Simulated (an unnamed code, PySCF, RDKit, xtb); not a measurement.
# Which structure has the formula BNO2?, part 2 of 3

Only the formula BNO2 is given. Aim: find the structure of lowest free energy at 298.15 K, then its properties.

xtb, the unnamed code and PySCF; isolated molecules. The steps go on from the part before.

### 5 Refinement at PBE0-D3(BJ)/def2-SVP

3 candidates are relaxed at PBE0-D3(BJ)/def2-SVP (chosen among the lowest in one piece, with other spins of them). The first, c383t:

job.py

```python
from pyscf import gto, dft
from pyscf.geomopt.geometric_solver import kernel as optimise

mol = gto.Mole()
mol.atom = [
    ('B', (-0.828262, -0.111948, 0.480488)),
    ('N', (0.366353, 0.485135, 0.188408)),
    ('O', (-1.942822, -0.423794, 0.793660)),
    ('O', (1.497901, 0.332317, -0.207126)),
]
mol.verbose = 3
mol.max_memory = 1860
mol.basis = 'def2-svp'
mol.charge = 0
mol.spin = 2
mol.build()

mf = dft.UKS(mol, xc='pbe0')
mf = mf.density_fit(auxbasis='def2-universal-jkfit')
mf.max_cycle = 100
mf.disp = 'd3bj'
mf.grids.level = 4
mf.conv_tol = 1e-10
converged, mol_eq = optimise(mf, maxsteps=100, convergence_set='GAU_TIGHT')
print('converged:', converged)
print(mol_eq.tostring())

mf.reset(mol_eq)
mol = mol_eq
mf.kernel()
if not mf.converged:
    mf = mf.newton().run(mf.mo_coeff, mf.mo_occ)
e_final = mf.e_tot
print(f'total energy: {e_final:.8f} hartree')
```

Launch:

```
OMP_NUM_THREADS=1 python job.py
```

What it wrote:

```text
#|     Arguments passed to driver run_optimizer():      |#
convergence_set           GAU_TIGHT
maxiter                   100
----------------------------------------------------------
Custom engine selected.
Bonds will be generated from interatomic distances less than 1.20 times sum of covalent radii
12 internal coordinates being used (instead of 12 Cartesians)
Internal coordinate system (atoms numbered from 1):
Distance 1-2
Distance 1-3
Distance 2-4
Angle 1-2-4
LinearAngleX 2-1-3
LinearAngleY 2-1-3
Translation-X 1-4
Translation-Y 1-4
Translation-Z 1-4
Rotation-A 1-4
Rotation-B 1-4
Rotation-C 1-4
> ===== Optimization Info: ====
> Job type: Energy minimization
> Maximum number of optimization cycles: 100
> Initial / maximum trust radius (Angstrom): 0.100 / 0.300
> Convergence Criteria:
> Will converge when all 5 criteria are reached:
>  |Delta-E| < 1.00e-06
>  RMS-Grad  < 1.00e-05
>  Max-Grad  < 1.50e-05
>  RMS-Disp  < 4.00e-05
>  Max-Disp  < 6.00e-05
> === End Optimization Info ===

Geometry optimization cycle 1
Cartesian coordinates (Angstrom)
 Atom        New coordinates             dX        dY        dZ
   B  -0.828262  -0.111948   0.480488    0.000000  0.000000  0.000000
   N   0.366353   0.485135   0.188408    0.000000  0.000000  0.000000
   O  -1.942822  -0.423794   0.793660    0.000000  0.000000  0.000000
   O   1.497901   0.332317  -0.207126    0.000000  0.000000  0.000000

WARN: Mole.unit (angstrom) is changed to Bohr

WARN: HOMO -0.220634553968512 >= LUMO -0.23543646777265

converged SCF energy = -229.578769996926  <S^2> = 2.0095359  2S+1 = 3.0063506
--------------- DFUKS_Scanner gradients ---------------
         x                y                z
0 B    -0.0046563589    -0.0063342994     0.0004717210
1 N    -0.0360745493    -0.0007341715     0.0116856394
2 O     0.0202108559     0.0099661800    -0.0049620678
3 O     0.0205180548    -0.0028973553    -0.0071922167
----------------------------------------------
cycle 1: E = -229.578769997  dE = -229.579  norm(grad) = 0.0501401
Step    0 : Gradient = 2.507e-02/3.793e-02 (rms/max) Energy = -229.5787699969
Hessian Eigenvalues: 5.00000e-02 5.00000e-02 5.00000e-02 ... 5.15407e-01 1.00719e+00 1.05334e+00

Geometry optimization cycle 2
Cartesian coordinates (Angstrom)
 Atom        New coordinates             dX        dY        dZ
   B  -0.834558  -0.096091   0.485251   -0.006296  0.015857  0.004763
   N   0.381320   0.491908   0.184583    0.014967  0.006773 -0.003825
   O  -1.953038  -0.440459   0.794169   -0.010216 -0.016665  0.000509
   O   1.499530   0.326336  -0.208703    0.001629 -0.005981 -0.001577
converged SCF energy = -229.579845016551  <S^2> = 2.0093902  2S+1 = 3.0062536
--------------- DFUKS_Scanner gradients ---------------
         x                y                z
0 B     0.0008813830    -0.0038548118    -0.0009171603
1 N    -0.0039931286     0.0016464078     0.0015765200
2 O     0.0003840037     0.0024542527     0.0002731749
3 O     0.0027286097    -0.0002490999    -0.0009340701
----------------------------------------------
cycle 2: E = -229.579845017  dE = -0.00107502  norm(grad) = 0.007228
Step    1 : Displace = 1.598e-02/1.958e-02 (rms/max) Trust = 1.000e-01 (=) Grad = 3.614e-03/4.598e-03 (rms/max) E (change) = -229.5798450166 (-1.075e-03) Quality = 1.163
Hessian Eigenvalues: 5.00000e-02 5.00000e-02 5.00000e-02 ... 5.33817e-01 9.87130e-01 1.08563e+00

Geometry optimization cycle 3
Cartesian coordinates (Angstrom)
 Atom        New coordinates             dX        dY        dZ
   B  -0.837316  -0.083175   0.488320   -0.002758  0.012916  0.003069
   N   0.383981   0.495850   0.184315    0.002661  0.003942 -0.000268
   O  -1.951257  -0.450398   0.792039    0.001781 -0.009940 -0.002130
   O   1.497807   0.319582  -0.209303   -0.001723 -0.006754 -0.000600
converged SCF energy = -229.579956381044  <S^2> = 2.0093525  2S+1 = 3.0062285
--------------- DFUKS_Scanner gradients ---------------
         x                y                z
0 B     0.0009063078    -0.0019410246    -0.0006089619
1 N     0.0021252862     0.0008970639    -0.0005501412
2 O    -0.0015369048     0.0006749301     0.0006065302
3 O    -0.0014901889     0.0003654046     0.0005484331
----------------------------------------------
cycle 3: E = -229.579956381  dE = -0.000111364  norm(grad) = 0.00405271
Step    2 : Displace = 9.513e-03/1.349e-02 (rms/max) Trust = 1.414e-01 (+) Grad = 2.026e-03/2.372e-03 (rms/max) E (change) = -229.5799563810 (-1.114e-04) Quality = 1.364
Hessian Eigenvalues: 4.99972e-02 5.00000e-02 5.00000e-02 ... 5.46250e-01 1.04405e+00 1.22449e+00

Geometry optimization cycle 4
Cartesian coordinates (Angstrom)
 Atom        New coordinates             dX        dY        dZ
   B  -0.839750  -0.071291   0.491134   -0.002434  0.011884  0.002815
   N   0.384254   0.499359   0.184753    0.000273  0.003508  0.000438
   O  -1.947883  -0.458881   0.789755    0.003374 -0.008483 -0.002284
   O   1.496291   0.312949  -0.209987   -0.001516 -0.006634 -0.000684
converged SCF energy = -229.579997230779  <S^2> = 2.0093539  2S+1 = 3.0062294
--------------- DFUKS_Scanner gradients ---------------
         x                y                z
0 B     0.0002959395    -0.0002562069    -0.0001355058
1 N     0.0020257522     0.0000827230    -0.0006512865
2 O    -0.0010029461    -0.0001568233     0.0002977791
3 O    -0.0013120315     0.0003277378     0.0004846847
----------------------------------------------
cycle 4: E = -229.579997231  dE = -4.08497e-05  norm(grad) = 0.00280877
Step    3 : Displace = 8.701e-03/1.232e-02 (rms/max) Trust = 2.000e-01 (+) Grad = 1.404e-03/2.129e-03 (rms/max) E (change) = -229.5799972308 (-4.085e-05) Quality = 1.196
Hessian Eigenvalues: 4.99857e-02 5.00000e-02 5.00000e-02 ... 5.36490e-01 1.04323e+00 1.15361e+00

Geometry optimization cycle 5
Cartesian coordinates (Angstrom)
 Atom        New coordinates             dX        dY        dZ
   B  -0.840225  -0.068396   0.491812   -0.000475  0.002895  0.000678
   N   0.383610   0.500476   0.185131   -0.000644  0.001117  0.000378
   O  -1.946506  -0.460773   0.789137    0.001376 -0.001892 -0.000618
   O   1.495662   0.310988  -0.210178   -0.000629 -0.001961 -0.000191
converged SCF energy = -229.580001121587  <S^2> = 2.0093593  2S+1 = 3.0062331
--------------- DFUKS_Scanner gradients ---------------
         x                y                z
0 B     0.0000627346     0.0001060021    -0.0000019448
1 N     0.0004468261    -0.0001484174    -0.0001719892
2 O    -0.0002109076    -0.0000910222     0.0000513034
3 O    -0.0002916850     0.0001312182     0.0001186334
----------------------------------------------
cycle 5: E = -229.580001122  dE = -3.89081e-06  norm(grad) = 0.000661973
Step    4 : Displace = 2.287e-03/2.926e-03 (rms/max) Trust = 2.828e-01 (+) Grad = 3.310e-04/5.013e-04 (rms/max) E (change) = -229.5800011216 (-3.891e-06) Quality = 1.143
Hessian Eigenvalues: 4.99245e-02 4.99999e-02 5.00000e-02 ... 5.22683e-01 9.92301e-01 1.05802e+00

Geometry optimization cycle 6
Cartesian coordinates (Angstrom)
 Atom        New coordinates             dX        dY        dZ
   B  -0.840242  -0.068195   0.491893   -0.000017  0.000200  0.000081
   N   0.383329   0.500885   0.185285   -0.000281  0.000409  0.000154
   O  -1.946287  -0.460875   0.789149    0.000219 -0.000101  0.000012
   O   1.495388   0.310593  -0.210222   -0.000274 -0.000394 -0.000044
converged SCF energy = -229.580001381452  <S^2> = 2.0093567  2S+1 = 3.0062314
--------------- DFUKS_Scanner gradients ---------------
         x                y                z
0 B     0.0000364158     0.0001006412     0.0000050901
1 N    -0.0000116538    -0.0001534208    -0.0000225019
2 O    -0.0000069698    -0.0000176547    -0.0000029165
3 O    -0.0000108167     0.0000682320     0.0000163818
----------------------------------------------
cycle 6: E = -229.580001381  dE = -2.59864e-07  norm(grad) = 0.000202659
Step    5 : Displace = 3.696e-04/4.538e-04 (rms/max) Trust = 3.000e-01 (+) Grad = 1.013e-04/1.555e-04 (rms/max) E (change) = -229.5800013815 (-2.599e-07) Quality = 1.333
Hessian Eigenvalues: 4.87906e-02 4.99988e-02 5.00000e-02 ... 5.84186e-01 1.04151e+00 1.19285e+00

Geometry optimization cycle 7
Cartesian coordinates (Angstrom)
 Atom        New coordinates             dX        dY        dZ
   B  -0.840297  -0.068066   0.492002   -0.000055  0.000129  0.000110
   N   0.383096   0.501452   0.185447   -0.000233  0.000567  0.000162
   O  -1.946193  -0.460953   0.789261    0.000094 -0.000079  0.000112
   O   1.495018   0.310155  -0.210286   -0.000370 -0.000438 -0.000063
converged SCF energy = -229.580001532342  <S^2> = 2.0093499  2S+1 = 3.0062268
--------------- DFUKS_Scanner gradients ---------------
         x                y                z
0 B     0.0000278091     0.0000746115     0.0000031082
1 N    -0.0002027362    -0.0001284050     0.0000443807
2 O     0.0000761888     0.0000202021    -0.0000235998
3 O     0.0001057106     0.0000313856    -0.0000277898
----------------------------------------------
cycle 7: E = -229.580001532  dE = -1.50891e-07  norm(grad) = 0.000292594
Step    6 : Displace = 3.995e-04/5.574e-04 (rms/max) Trust = 3.000e-01 (=) Grad = 1.463e-04/2.440e-04 (rms/max) E (change) = -229.5800015323 (-1.509e-07) Quality = 1.554
Hessian Eigenvalues: 3.35267e-02 4.99986e-02 5.00000e-02 ... 5.79245e-01 1.04592e+00 1.51969e+00

Geometry optimization cycle 8
Cartesian coordinates (Angstrom)
 Atom        New coordinates             dX        dY        dZ
   B  -0.840495  -0.067740   0.492293   -0.000198  0.000326  0.000291
   N   0.382697   0.502690   0.185763   -0.000399  0.001238  0.000317
   O  -1.946126  -0.461161   0.789574    0.000068 -0.000207  0.000313
   O   1.494198   0.309227  -0.210443   -0.000821 -0.000928 -0.000157
converged SCF energy = -229.580001732813  <S^2> = 2.0093325  2S+1 = 3.0062153
--------------- DFUKS_Scanner gradients ---------------
         x                y                z
0 B     0.0000122596     0.0000235667    -0.0000008691
1 N    -0.0002875993    -0.0000581589     0.0000840548
2 O     0.0001159611     0.0000442845    -0.0000322769
3 O     0.0001663421    -0.0000119088    -0.0000547164
----------------------------------------------
cycle 8: E = -229.580001733  dE = -2.00471e-07  norm(grad) = 0.000375663
Step    7 : Displace = 8.419e-04/1.189e-03 (rms/max) Trust = 3.000e-01 (=) Grad = 1.878e-04/3.052e-04 (rms/max) E (change) = -229.5800017328 (-2.005e-07) Quality = 1.308
Hessian Eigenvalues: 2.42095e-02 4.99986e-02 5.00000e-02 ... 5.61334e-01 1.04623e+00 1.46029e+00

Geometry optimization cycle 9
Cartesian coordinates (Angstrom)
 Atom        New coordinates             dX        dY        dZ
   B  -0.840701  -0.067484   0.492541   -0.000206  0.000256  0.000248
   N   0.382474   0.503465   0.185950   -0.000223  0.000775  0.000186
   O  -1.946190  -0.461298   0.789859   -0.000064 -0.000137  0.000285
   O   1.493630   0.308671  -0.210569   -0.000568 -0.000556 -0.000126
converged SCF energy = -229.580001807392  <S^2> = 2.009321  2S+1 = 3.0062076
--------------- DFUKS_Scanner gradients ---------------
         x                y                z
0 B     0.0000020301    -0.0000029715    -0.0000018890
1 N    -0.0001522688    -0.0000088687     0.0000478909
2 O     0.0000651465     0.0000263346    -0.0000185953
3 O     0.0000920492    -0.0000167208    -0.0000311636
----------------------------------------------
cycle 9: E = -229.580001807  dE = -7.45793e-08  norm(grad) = 0.000201449
Step    8 : Displace = 5.135e-04/7.274e-04 (rms/max) Trust = 3.000e-01 (=) Grad = 1.007e-04/1.599e-04 (rms/max) E (change) = -229.5800018074 (-7.458e-08) Quality = 1.202
Hessian Eigenvalues: 2.30582e-02 4.99983e-02 4.99999e-02 ... 5.13391e-01 1.04032e+00 1.13419e+00

Geometry optimization cycle 10
Cartesian coordinates (Angstrom)
 Atom        New coordinates             dX        dY        dZ
   B  -0.840843  -0.067374   0.492682   -0.000142  0.000110  0.000141
   N   0.382383   0.503655   0.186002   -0.000092  0.000190  0.000053
   O  -1.946308  -0.461302   0.790051   -0.000118 -0.000005  0.000192
   O   1.493402   0.308561  -0.210637   -0.000228 -0.000110 -0.000068
converged SCF energy = -229.580001820032  <S^2> = 2.0093179  2S+1 = 3.0062055
--------------- DFUKS_Scanner gradients ---------------
         x                y                z
0 B    -0.0000039654    -0.0000071401    -0.0000002581
1 N    -0.0000227965     0.0000063629     0.0000079035
2 O     0.0000148526     0.0000050834    -0.0000058226
3 O     0.0000188638    -0.0000065425    -0.0000055787
----------------------------------------------
cycle 10: E = -229.58000182  dE = -1.26392e-08  norm(grad) = 3.74101e-05
Step    9 : Displace = 1.176e-04/1.669e-04 (rms/max) Trust = 3.000e-01 (=) Grad = 1.871e-05/2.495e-05 (rms/max) E (change) = -229.5800018200 (-1.264e-08) Quality = 0.927
Hessian Eigenvalues: 2.25292e-02 4.99891e-02 4.99994e-02 ... 5.10906e-01 1.00575e+00 1.05684e+00

Geometry optimization cycle 11
Cartesian coordinates (Angstrom)
 Atom        New coordinates             dX        dY        dZ
   B  -0.840937  -0.067338   0.492767   -0.000094  0.000037  0.000085
   N   0.382306   0.503644   0.186019   -0.000076 -0.000012  0.000016
   O  -1.946407  -0.461249   0.790191   -0.000099  0.000054  0.000140
   O   1.493296   0.308603  -0.210676   -0.000106  0.000042 -0.000039
converged SCF energy = -229.580001820508  <S^2> = 2.0093177  2S+1 = 3.0062054
--------------- DFUKS_Scanner gradients ---------------
         x                y                z
0 B     0.0000067868    -0.0000010382    -0.0000025519
1 N     0.0000162075     0.0000032479    -0.0000054122
2 O    -0.0000077958    -0.0000042456    -0.0000000648
3 O    -0.0000082456    -0.0000002100     0.0000042580
----------------------------------------------
cycle 11: E = -229.580001821  dE = -4.7595e-10  norm(grad) = 2.28286e-05
Step   10 : Displace = 2.844e-05/3.932e-05 (rms/max) Trust = 3.000e-01 (=) Grad = 1.141e-05/1.739e-05 (rms/max) E (change) = -229.5800018205 (-4.759e-10) Quality = 0.232
Hessian Eigenvalues: 1.19166e-02 3.65819e-02 4.99993e-02 ... 5.34669e-01 1.04365e+00 1.61089e+00

Geometry optimization cycle 12
Cartesian coordinates (Angstrom)
 Atom        New coordinates             dX        dY        dZ
   B  -0.840994  -0.067316   0.492818   -0.000058  0.000021  0.000051
   N   0.382251   0.503637   0.186031   -0.000055 -0.000007  0.000012
   O  -1.946461  -0.461210   0.790276   -0.000055  0.000038  0.000085
   O   1.493232   0.308625  -0.210700   -0.000064  0.000022 -0.000023
converged SCF energy = -229.580001820512  <S^2> = 2.009318  2S+1 = 3.0062056
--------------- DFUKS_Scanner gradients ---------------
         x                y                z
0 B     0.0000021070    -0.0000015858    -0.0000011230
1 N     0.0000186277     0.0000028939    -0.0000063318
2 O    -0.0000060802    -0.0000040187    -0.0000005930
3 O    -0.0000077028     0.0000004586     0.0000042676
----------------------------------------------
cycle 12: E = -229.580001821  dE = -4.23483e-12  norm(grad) = 2.31279e-05
Step   11 : Displace = 1.474e-05/2.057e-05 (rms/max) Trust = 1.422e-05 (-) Grad = 1.156e-05/1.989e-05 (rms/max) E (change) = -229.5800018205 (-4.235e-12) Quality = 0.003
Hessian Eigenvalues: 1.46913e-03 3.91181e-02 4.99992e-02 ... 6.70240e-01 1.05873e+00 1.19690e+00

Geometry optimization cycle 13
Cartesian coordinates (Angstrom)
 Atom        New coordinates             dX        dY        dZ
   B  -0.841017  -0.067308   0.492838   -0.000023  0.000008  0.000020
   N   0.382224   0.503631   0.186037   -0.000027 -0.000005  0.000006
   O  -1.946480  -0.461191   0.790312   -0.000019  0.000019  0.000035
   O   1.493205   0.308635  -0.210709   -0.000027  0.000010 -0.000010
converged SCF energy = -229.580001820682  <S^2> = 2.0093182  2S+1 = 3.0062057
--------------- DFUKS_Scanner gradients ---------------
         x                y                z
0 B    -0.0000003206    -0.0000019973    -0.0000005032
1 N     0.0000077883     0.0000020154    -0.0000028757
2 O    -0.0000000303    -0.0000017758    -0.0000021446
3 O    -0.0000004861    -0.0000004969     0.0000017392
----------------------------------------------
cycle 13: E = -229.580001821  dE = -1.70161e-10  norm(grad) = 9.4125e-06
Step   12 : Displace = 7.722e-06/1.158e-05 (rms/max) Trust = 7.110e-06 (-) Grad = 4.706e-06/8.543e-06 (rms/max) E (change) = -229.5800018207 (-1.702e-10) Quality = 0.220
Hessian Eigenvalues: 1.46913e-03 3.91181e-02 4.99992e-02 ... 6.70240e-01 1.05873e+00 1.19690e+00
Converged! =D

converged: True
B          -0.84101681       -0.06730836        0.49283832
N           0.38222389        0.50363147        0.18603721
O          -1.94648044       -0.46119135        0.79031174
O           1.49320530        0.30863473       -0.21070946

WARN: HOMO -0.215516013702589 >= LUMO -0.229973697339108

converged SCF energy = -229.580001820665  <S^2> = 2.0093182  2S+1 = 3.0062057
total energy: -229.58000182 hartree
```

Energy change by step (eV): 0.0000, -0.0293, -0.0323, -0.0334, -0.0335, -0.0335, -0.0335, -0.0335, -0.0335, -0.0335, -0.0335, -0.0335, -0.0335.

After the run. Bond lengths: B1–N2 1.384 Å, B1–O3 1.211 Å, N2–O4 1.196 Å. Angles: B1–N2–O4 145.8°, N2–B1–O3 174.6°.

### 6 The relaxed candidates

```tsv
label	spin	r2SCAN-D4/def2-SVP (kcal/mol)	PBE0-D3(BJ)/def2-SVP, relaxed (kcal/mol)
c383t	triplet	0.0	0.0
c323t	triplet	20.8	14.2
c383	singlet	23.8	14.6
```

c383t: Bond lengths: B1–N2 1.384 Å, B1–O3 1.211 Å, N2–O4 1.196 Å. Angles: B1–N2–O4 145.8°, N2–B1–O3 174.6°.

c323t: Bond lengths: B1–O3 1.343 Å, N2–O3 1.317 Å, B1–O4 1.204 Å. Angles: B1–O3–N2 123.7°, O3–B1–O4 177.5°.

c383: Bond lengths: B1–N2 1.490 Å, B1–O3 1.202 Å, N2–O4 1.200 Å. Angles: B1–N2–O4 118.2°, N2–B1–O3 169.9°.

### 7 Vibrations and thermal terms

The lowest few in one piece go on as finalists. Harmonic vibrations at PBE0-D3(BJ)/def2-SVP test each finalist and give the zero-point energy and the thermal terms. The first, c383t:

input.yaml

```yaml
crystal:
  periodic: [false, false, false]
  atoms:
    - symbol: B
      position_ang: [-0.841017, -0.067308, 0.492838]
    - symbol: "N"
      position_ang: [0.382224, 0.503631, 0.186037]
    - symbol: O
      position_ang: [-1.946480, -0.461191, 0.790312]
    - symbol: O
      position_ang: [1.493205, 0.308635, -0.210709]
basis:
  gaussian:
    orbitals: def2-SVP
magnetization:
  spin_polarized: true
  initial_magnetization: 2
hamiltonian:
  xc: pbe0
  dispersion: d3bj
scf:
  lower_state_search: off
phonons: {}
```

Launch:

```
dft run input.yaml --threads 1 --pin off --max-ram 2610MiB --events-out events.jsonl --progress --plain --runs-dir runs
```

What it wrote, cut to the lines that bear on the results:

```text
Warning: RAYON_NUM_THREADS=1 ignored (pool sized by the plan → 1); use --threads N
Functional definition: PBE0
  name "PBE0"
[...]
602 factors; integrals over basis functions are off by at most 1.8e-4 eV
[...]
mean field -6247.14652078 eV, -229.5784001708 hartree, gradient 8.1e-6 eV, S^2 2.009318; 0 other end points of the search recorded, 0 dependent functions left out
[...]
Atom 1 at     0.382224     0.503631     0.186037 Å, force     0.000791    -0.000011    -0.000261 eV/Å
Atom 2 at    -1.946480    -0.461191     0.790312 Å, force     0.001315     0.000470    -0.000353 eV/Å
Atom 3 at     1.493205     0.308635    -0.210709 Å, force    -0.000859     0.000062     0.000292 eV/Å
Dipole moment:     0.330763     0.120347    -0.088592 e Å
Vibrations: 164.10 408.78 478.69 829.45 1841.29 2132.95 cm⁻¹, zero-point energy 0.362980 eV
Checks for a lower state left out: stability, starts, cluster_reference, orbital_swaps, neighbouring_geometries, increment
```

Run time: 40 s. Hardware: 1 thread of Intel Xeon at 2.50GHz (Skylake/Cascade Lake), shared host.

### 8 Thermal terms of the finalists

At 298.15 K and 1 atm, ideal gas, rigid rotor and harmonic oscillator:

```tsv
label	SMILES	spin	point group	lowest mode (cm⁻¹)	zero-point (kcal/mol)	G − E (kcal/mol)
c383t	O=BN=O	triplet	Cs	164	8.4	-8.2
c323t	[N][O][B][O] ‡	triplet	Cs	187	7.9	-8.9
c383	O=BN=O	singlet	Cs	174	8.0	-8.2
```

‡ marks the bonded skeleton alone, with all bonds drawn single: no Lewis structure was assigned that passes a check against the bond lengths.

(Continued in part 3 of 3.)
